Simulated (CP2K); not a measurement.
# C2H6BNOS (SMILES B/C(N)=C(\O)S): GFN1-xTB

What is the energy change on altering one bond length of C2H6BNOS at GFN1-xTB? 

Program for the calculation: CP2K 2026.2.

2 further runs of the same task are left out: 2 set aside as unsound or not needed.

## Step 1: The structure to begin with

The species is C2H6BNOS (12 atoms), meant as a singlet with charge 0. As SMILES, `B/C(N)=C(\O)S`. Geometry: a rough force-field guess. This is one conformer, not always the lowest.

Bond lengths: B1–C2 1.618 Å, C2–N3 1.411 Å, C2–C4 1.305 Å, C4–O5 1.444 Å, C4–S6 1.825 Å, B1–H7 1.189 Å, B1–H8 1.130 Å, N3–H9 1.082 Å, N3–H10 1.082 Å, O5–H11 1.013 Å, S6–H12 1.406 Å. Some angles: B1–C2–N3 116.5°, B1–C2–C4 123.2°, N3–C2–C4 120.3°, C2–C4–O5 120.4°, C2–C4–S6 123.9°, O5–C4–S6 115.3°, C2–B1–H7 117.0°, C2–B1–H8 120.9°, C2–N3–H9 126.5°, C2–N3–H10 121.5°.

## Step 2: A single-point energy at GFN1-xTB

Contents of calc.inp:

```
&FORCE_EVAL
 METHOD Quickstep
 &DFT
  CHARGE 0
  MULTIPLICITY 1
  &QS
   METHOD XTB
   EPS_DEFAULT 1.0E-10
   &XTB
    GFN_TYPE TBLITE
    &TBLITE
     METHOD GFN1
    &END TBLITE
    CHECK_ATOMIC_CHARGES F
   &END XTB
  &END QS
  &POISSON
   PERIODIC NONE
   POISSON_SOLVER ANALYTIC
  &END POISSON
  &SCF
   SCF_GUESS ATOMIC
   EPS_SCF 1.0E-07
   MAX_SCF 150
   ADDED_MOS 4
   &DIAGONALIZATION
    ALGORITHM STANDARD
   &END DIAGONALIZATION
   &MIXING
    METHOD DIRECT_P_MIXING
    ALPHA 0.4
   &END MIXING
  &END SCF
  &PRINT
   &MOMENTS
    PERIODIC F
    REFERENCE COM
    MAX_MOMENT 1
   &END MOMENTS
   &MO ON
    ENERGIES T
    OCCUPATION_NUMBERS T
    NDIGITS 6
    &EACH
     QS_SCF 0
    &END EACH
    ADD_LAST NUMERIC
   &END MO
   &HIRSHFELD OFF
   &END HIRSHFELD
  &END PRINT
 &END DFT
 &SUBSYS
  &CELL
   ABC [angstrom] 19.8 20.4 19.9
   PERIODIC NONE
  &END CELL
  &COORD
   B      0.818500    -1.562700    -0.720500
   C      0.370900    -0.229600     0.079800
   N      1.009100     0.006300     1.316300
   C     -0.485700     0.634200    -0.393800
   O     -1.190300     0.364500    -1.625000
   S     -1.035700     2.121900     0.508200
   H      0.288200    -1.769600    -1.764500
   H      1.628700    -2.237900    -0.315100
   H      0.844000     0.848900     1.974900
   H      1.765700    -0.665200     1.700000
   H     -1.906000     1.003800    -1.948600
   H     -2.030300     1.430100     1.222400
  &END COORD
  &TOPOLOGY
   &CENTER_COORDINATES
   &END CENTER_COORDINATES
  &END TOPOLOGY
 &END SUBSYS
&END FORCE_EVAL
&GLOBAL
 PROJECT_NAME calc
 RUN_TYPE ENERGY
 PRINT_LEVEL MEDIUM
&END GLOBAL
```

Launch:

```console
$ OMP_NUM_THREADS=1 cp2k.psmp -i calc.inp -o calc.out
```

Output:

```text
CP2K| version string:                                       CP2K version 2026.2
[...]
 GLOBAL| Method name                                                        CP2K
[...]
 GLOBAL| Run type                                                         ENERGY
[...]
                             - Atoms:                                         12
[...]
                             - Spherical basis functions:                     41
[...]
 Number of electrons:                                                         34
[...]
  *** SCF run converged in    15 steps ***
[...]
  Fermi energy:                                                -0.32295315128101
[...]
 TB_DIPOLE| Moment [Debye]         -0.39742672       0.49714017       1.54341239
 TB_DIPOLE| Derivative [a.u.]       0.00000000       0.00000000       0.00000000
[...]
 ENERGY| Total FORCE_EVAL ( QS ) energy [hartree]            -20.381266960068370
[...]
```

It took 0.42 s on 1 thread of Arm Neoverse N1, shared host; peak memory 0.14 GiB.

## Step 3: The distorted shape, same level

Contents of gas.inp:

```
&GLOBAL
 PROJECT_NAME gas
 RUN_TYPE ENERGY
 PRINT_LEVEL MEDIUM
&END

&FORCE_EVAL
 METHOD QS
 &DFT
  CHARGE 0
  MULTIPLICITY 1
  &QS
   METHOD XTB
   EPS_DEFAULT 1.0E-10
   &XTB
    GFN_TYPE TBLITE
    &TBLITE
     METHOD GFN1
    &END
    CHECK_ATOMIC_CHARGES F
   &END
  &END
  &POISSON
   PERIODIC NONE
   POISSON_SOLVER ANALYTIC
  &END
  &SCF
   SCF_GUESS ATOMIC
   EPS_SCF 1.0E-07
   MAX_SCF 150
   ADDED_MOS 4
   &DIAGONALIZATION
    ALGORITHM STANDARD
   &END
   &MIXING
    METHOD DIRECT_P_MIXING
    ALPHA 0.4
   &END
  &END
  &PRINT
   &MOMENTS
    PERIODIC F
    REFERENCE COM
    MAX_MOMENT 1
   &END
   &MO ON
    ENERGIES T
    OCCUPATION_NUMBERS T
    NDIGITS 6
    &EACH
     QS_SCF 0
    &END
    ADD_LAST NUMERIC
   &END
   &HIRSHFELD OFF
   &END
  &END
 &END
 &SUBSYS
  &CELL
   ABC [angstrom] 19.9 20.4 20.2
   PERIODIC NONE
  &END
  &COORD
   B      0.690864    -1.609879    -0.967793
   C      0.243264    -0.276779    -0.167493
   N      1.009100     0.006300     1.316300
   C     -0.613336     0.587021    -0.641093
   O     -1.317936     0.317321    -1.872293
   S     -1.163336     2.074721     0.260907
   H      0.160564    -1.816779    -2.011793
   H      1.501064    -2.285079    -0.562393
   H      0.844000     0.848900     1.974900
   H      1.765700    -0.665200     1.700000
   H     -2.033636     0.956621    -2.195893
   H     -2.157936     1.382921     0.975107
  &END
  &TOPOLOGY
   &CENTER_COORDINATES
   &END
  &END
 &END
&END
```

Launch:

```console
$ OMP_NUM_THREADS=1 cp2k.psmp gas.inp > gas.out
```

Output:

```text
CP2K| version string:                                       CP2K version 2026.2
[...]
 GLOBAL| Method name                                                        CP2K
[...]
 GLOBAL| Run type                                                         ENERGY
[...]
                             - Atoms:                                         12
[...]
                             - Spherical basis functions:                     41
[...]
 Number of electrons:                                                         34
[...]
  *** SCF run converged in    17 steps ***
[...]
  Fermi energy:                                                -0.33016193130628
[...]
 TB_DIPOLE| Moment [Debye]         -1.05460645       0.63254626       0.78007923
 TB_DIPOLE| Derivative [a.u.]       0.00000000       0.00000000       0.00000000
[...]
 ENERGY| Total FORCE_EVAL ( QS ) energy [hartree]            -20.337903084198214
[...]
```

It took 0.42 s on 1 thread of Arm Neoverse N1, shared host; peak memory 0.14 GiB.

## Step 4: Outcome

Level: GFN1-xTB.

```
                                                         quantity         value
                                        first shape: total energy  -20.38127 Eh
           first shape: dipole moment (from atomic charges alone)        1.67 D
                                         first shape: HOMO energy     -10.13 eV
                                         first shape: LUMO energy      -7.91 eV
                                       first shape: HOMO–LUMO gap       2.22 eV
                                    distorted shape: total energy  -20.33790 Eh
       distorted shape: dipole moment (from atomic charges alone)        1.46 D
                                     distorted shape: HOMO energy     -10.14 eV
                                     distorted shape: LUMO energy      -8.11 eV
                                   distorted shape: HOMO–LUMO gap       2.04 eV
energy change with the C2–N3 bond stretched from 1.411 to 1.694 Å      1.180 eV
```

**Reading.** With the C2–N3 bond stretched from 1.411 to 1.694 Å the energy rises by 1.18 eV (27 kcal/mol). The first shape isn't relaxed at this level, so the change isn't measured from a minimum. The dipole (first shape) comes from point charges on the atoms alone, without atomic dipoles, so it is partial. The dipole (distorted shape) comes from point charges on the atoms alone, without atomic dipoles, so it is partial.
